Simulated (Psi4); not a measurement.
**UB3LYP/6-311+G(d,p) run of SiHOF2 (SMILES O[Si](F)F)**

What is the vertical doublet–quartet gap of SiHOF2 at UB3LYP/6-311+G**? 

The results are computed with Psi4 1.11.

2 further runs of the same task are left out: 2 set aside as unsound or not needed.

## Step 1: The structure to begin with

SiHOF2 has 5 atoms, charge 0, and is taken as a doublet. SMILES: `O[Si](F)F`. The coordinates come from a PBE0-D4/def2-TZVP relaxation. This is one conformer, not always the lowest.

Bond lengths: O1–Si2 1.627 Å, Si2–F3 1.584 Å, Si2–F4 1.592 Å, O1–H5 0.959 Å. Angles: O1–Si2–F3 105.6°, O1–Si2–F4 111.0°, F3–Si2–F4 107.4°, Si2–O1–H5 118.5°.

## Step 2: Energy and gradient at UB3LYP/6-311+G(d,p)

Input file job.in:

```
memory 1600 mb

molecule mol {
  0 2
  O      0.144800     1.087900    -0.214100
  Si    -0.086900    -0.365800     0.478600
  F      1.362100    -0.934000     0.772500
  F     -0.797000    -1.371300    -0.531000
  H     -0.623100     1.583200    -0.506000
  symmetry c1
}

set {
  reference uks
  puream true
  e_convergence 1e-09
  d_convergence 1e-08
  scf_type pk
  dft_radial_points 99
  dft_spherical_points 590
  maxiter 200
}

result, w = gradient('b3lyp/6-311+G**', return_wfn=True)
print_variables()
```

Command:

```bash
$ psi4 -i job.in -o job.out -n 1
```

job.out, cut to the lines that bear on the results:

```text
[...]
  Running in c1 symmetry.
[...]
  Nuclear repulsion =  177.109287461459019
[...]
  Multiplicity = 2
[...]
  Nalpha       = 21
  Nbeta        = 20
[...]
    Number of basis functions: 102
[...]
   @UKS iter   1:  -564.94693101640712   -2.57314e-01   9.41013e-03 DIIS/ADIIS
[...]
   @UKS iter  13:  -565.23436402053790   -9.09495e-13   2.81791e-09 DIIS
[...]
   @S^2 Observed:                7.512273804E-01
[...]
    Orbital Energies [Eh]
    ---------------------
    Alpha Occupied:
       1A    -66.209806     2A    -24.697874     3A    -24.696143
       4A    -19.171890     5A     -5.375711     6A     -3.735123
       7A     -3.734703     8A     -3.733252     9A     -1.232972
      10A     -1.214136    11A     -1.059134    12A     -0.617345
      13A     -0.553068    14A     -0.522162    15A     -0.492118
      16A     -0.474679    17A     -0.458793    18A     -0.446147
      19A     -0.424849    20A     -0.386215    21A     -0.259016
    Alpha Virtual:
      22A     -0.018312    23A      0.011447    24A      0.018073
      25A      0.026965    26A      0.062333    27A      0.081092
[...]
  @UKS Final Energy:  -565.23436402053790
   => Energetics <=
    Nuclear Repulsion Energy =            177.1092874614590187
    One-Electron Energy =               -1136.6323451690132060
    Two-Electron Energy =                 435.4498536161156608
    DFT Exchange-Correlation Energy =     -41.1611599290993340
    Empirical Dispersion Energy =           0.0000000000000000
    VV10 Nonlocal Energy =                  0.0000000000000000
    Total Energy =                       -565.2343640205378961
[...]
 Multipole Moments:
 ------------------------------------------------------------------------------------
     Multipole            Electronic (a.u.)      Nuclear  (a.u.)        Total (a.u.)
 ------------------------------------------------------------------------------------
 L = 1.  Multiply by 2.5417464519 to convert [e a0] to [Debye]
 Dipole X            :          0.1955643           -1.0073125           -0.8117481
 Dipole Y            :         -2.6051840            3.2666125            0.6614285
 Dipole Z            :          0.6548306           -0.5366228            0.1182079
 Magnitude           :                                                    1.0537532
[...]
  -Total Gradient:
     Atom            X                  Y                   Z
    ------   -----------------  -----------------  -----------------
       1       -0.001071918467    -0.008716738133     0.004533549367
       2        0.009138907865    -0.007412388705    -0.015191370773
       3       -0.017558442860     0.007216864307    -0.003585965550
       4        0.008606269846     0.012200144371     0.012673106597
       5        0.000876741757    -0.003249980858     0.001598597241
[...]
```

It took 18 s on 1 thread of Intel Xeon 6975P-C (Granite Rapids), shared host; peak memory 0.74 GiB.

## Step 3: The quartet at the same level

Input file f2hosi.json:

```json
{
 "schema_name": "qcschema_input",
 "schema_version": 1,
 "molecule": {
  "schema_name": "qcschema_molecule",
  "schema_version": 2,
  "symbols": ["O", "Si", "F", "F", "H"],
  "geometry": [0.27363234, 2.05583305, -0.40459036, -0.1642172, -0.69126182, 0.90442292, 2.57399595, -1.7650042, 1.45981343, -1.50611172, -2.59138143, -1.00344457, -1.17748835, 2.9918144, -0.95620142],
  "molecular_charge": 0,
  "molecular_multiplicity": 4,
  "fix_symmetry": "c1"
 },
 "driver": "gradient",
 "model": {
  "method": "b3lyp",
  "basis": "6-311+G**"
 },
 "keywords": {
  "reference": "uks",
  "puream": true,
  "e_convergence": 1e-09,
  "d_convergence": 1e-08,
  "scf_type": "pk",
  "dft_radial_points": 99,
  "dft_spherical_points": 590,
  "maxiter": 200,
  "scf_properties": ["QUADRUPOLE", "DIPOLE", "LOWDIN_CHARGES"]
 }
}
```

Command:

```bash
$ psi4 --qcschema f2hosi.json -n 1 --memory 1600MB
```

stdout, cut to the lines that bear on the results:

```text
[...]
  Running in c1 symmetry.
[...]
  Nuclear repulsion =  177.109287805460980
[...]
  Multiplicity = 4
[...]
  Nalpha       = 22
  Nbeta        = 19
[...]
    Number of basis functions: 102
[...]
   @UKS iter   1:  -564.76198994816559   -7.23727e-02   6.63759e-03 ADIIS/DIIS
[...]
   @UKS iter  18:  -564.91985444552597   -2.38742e-12   4.98255e-09 DIIS
[...]
   @S^2 Observed:                3.753598472E+00
[...]
  @UKS Final Energy:  -564.91985444552597
   => Energetics <=
    Nuclear Repulsion Energy =            177.1092878054609798
    One-Electron Energy =               -1133.4278164825491331
    Two-Electron Energy =                 432.4551673700464676
    DFT Exchange-Correlation Energy =     -41.0564931384843206
    Empirical Dispersion Energy =           0.0000000000000000
    VV10 Nonlocal Energy =                  0.0000000000000000
    Total Energy =                       -564.9198544455260844
[...]
 Multipole Moments:
 ------------------------------------------------------------------------------------
     Multipole            Electronic (a.u.)      Nuclear  (a.u.)        Total (a.u.)
 ------------------------------------------------------------------------------------
 L = 1.  Multiply by 2.5417464519 to convert [e a0] to [Debye]
 Dipole X            :          1.4325368           -1.0073125            0.4252243
 Dipole Y            :         -3.5440586            3.2666125           -0.2774461
 Dipole Z            :          1.1452913           -0.5366228            0.6086686
 Magnitude           :                                                    0.7926345
 L = 2.  Multiply by 1.3450342976 to convert [e a0^2] to [Debye ang]
 Quadrupole XX       :       -107.9792431           80.7424484          -27.2367947
 Quadrupole XY       :          0.0501098            2.7026839            2.7527937
[...]
  -Total Gradient:
     Atom            X                  Y                   Z
    ------   -----------------  -----------------  -----------------
       1       -0.115065481306    -0.021039102134     0.018783946177
       2        0.033769562406     0.083250502080    -0.066208585935
       3       -0.020020977871     0.002193013924    -0.001177740355
       4        0.003152494124     0.003063306572     0.014988108771
       5        0.098155291960    -0.067430472868     0.033642754703
[...]
```

The result, in JSON:

```text
{
 "driver": "gradient",
 "model": {
  "method": "b3lyp",
  "basis": "6-311+G**"
 },
 "success": true,
 "return_result": [-0.11506548130576233, -0.02103910213387787, 0.0187839461768833, 0.03376956240563857, 0.08325050207970304, -0.06620858593547094, -0.020020977870891632, 0.002193013923674908, -0.0011777403552565915, 0.0031524941242481036, 0.003063306572488822, 0.014988108770997183, 0.09815529195961603, -0.06743047286836171, 0.03364275470283015],
 "properties": {
  "calcinfo_nbasis": 102,
  "calcinfo_nmo": 102,
  "calcinfo_nalpha": 22,
  "calcinfo_nbeta": 19,
  "calcinfo_natom": 5,
  "nuclear_repulsion_energy": 177.10928780546098,
  "return_energy": -564.919854445526,
  "return_gradient": [-0.11506548130576233, -0.02103910213387787, 0.0187839461768833, 0.03376956240563857, 0.08325050207970304, -0.06620858593547094, -0.020020977870891632, 0.002193013923674908, -0.0011777403552565915, 0.0031524941242481036, 0.003063306572488822, 0.014988108770997183, 0.09815529195961603, -0.06743047286836171, 0.03364275470283015],
  "scf_one_electron_energy": -1133.4278164825491,
  "scf_two_electron_energy": 432.45516737004647,
  "scf_xc_energy": -41.05649313848432,
  "scf_dipole_moment": [0.4252243060055305, -0.277446104846669, 0.6086685571383146],
  "scf_total_energy": -564.919854445526,
  "scf_total_gradient": [-0.11506548130576233, -0.02103910213387787, 0.0187839461768833, 0.03376956240563857, 0.08325050207970304, -0.06620858593547094, -0.020020977870891632, 0.002193013923674908, -0.0011777403552565915, 0.0031524941242481036, 0.003063306572488822, 0.014988108770997183, 0.09815529195961603, -0.06743047286836171, 0.03364275470283015],
  "scf_iterations": 18
 }
}
```

Wall time 22 s (1 thread of Intel Xeon 6975P-C (Granite Rapids), shared host); peak memory 0.73 GiB.

## Step 4: Summary of results

At UB3LYP/6-311+G**:

| quantity | value |
| --- | --- |
| doublet: total energy | -565.23436 Eh |
| doublet: dipole moment | 2.68 D |
| doublet: HOMO energy (highest over α and β) | -7.05 eV |
| doublet: LUMO energy (lowest over α and β) | -3.62 eV |
| doublet: ⟨S²⟩ | 0.751 |
| doublet: largest force on an atom | 1.007 eV/Å |
| quartet: total energy | -564.91985 Eh |
| quartet: dipole moment | 2.01 D |
| quartet: HOMO energy (highest over α and β) | -2.83 eV |
| quartet: ⟨S²⟩ | 3.754 |
| quartet: largest force on an atom | 6.363 eV/Å |
| vertical energy of the quartet above the doublet | 8.558 eV |

What this shows: At this shape the quartet lies 8.56 eV (197 kcal/mol) above the doublet. The largest force (doublet) is 1.01 eV/Å: the shape isn't a stationary point for this species at this level.
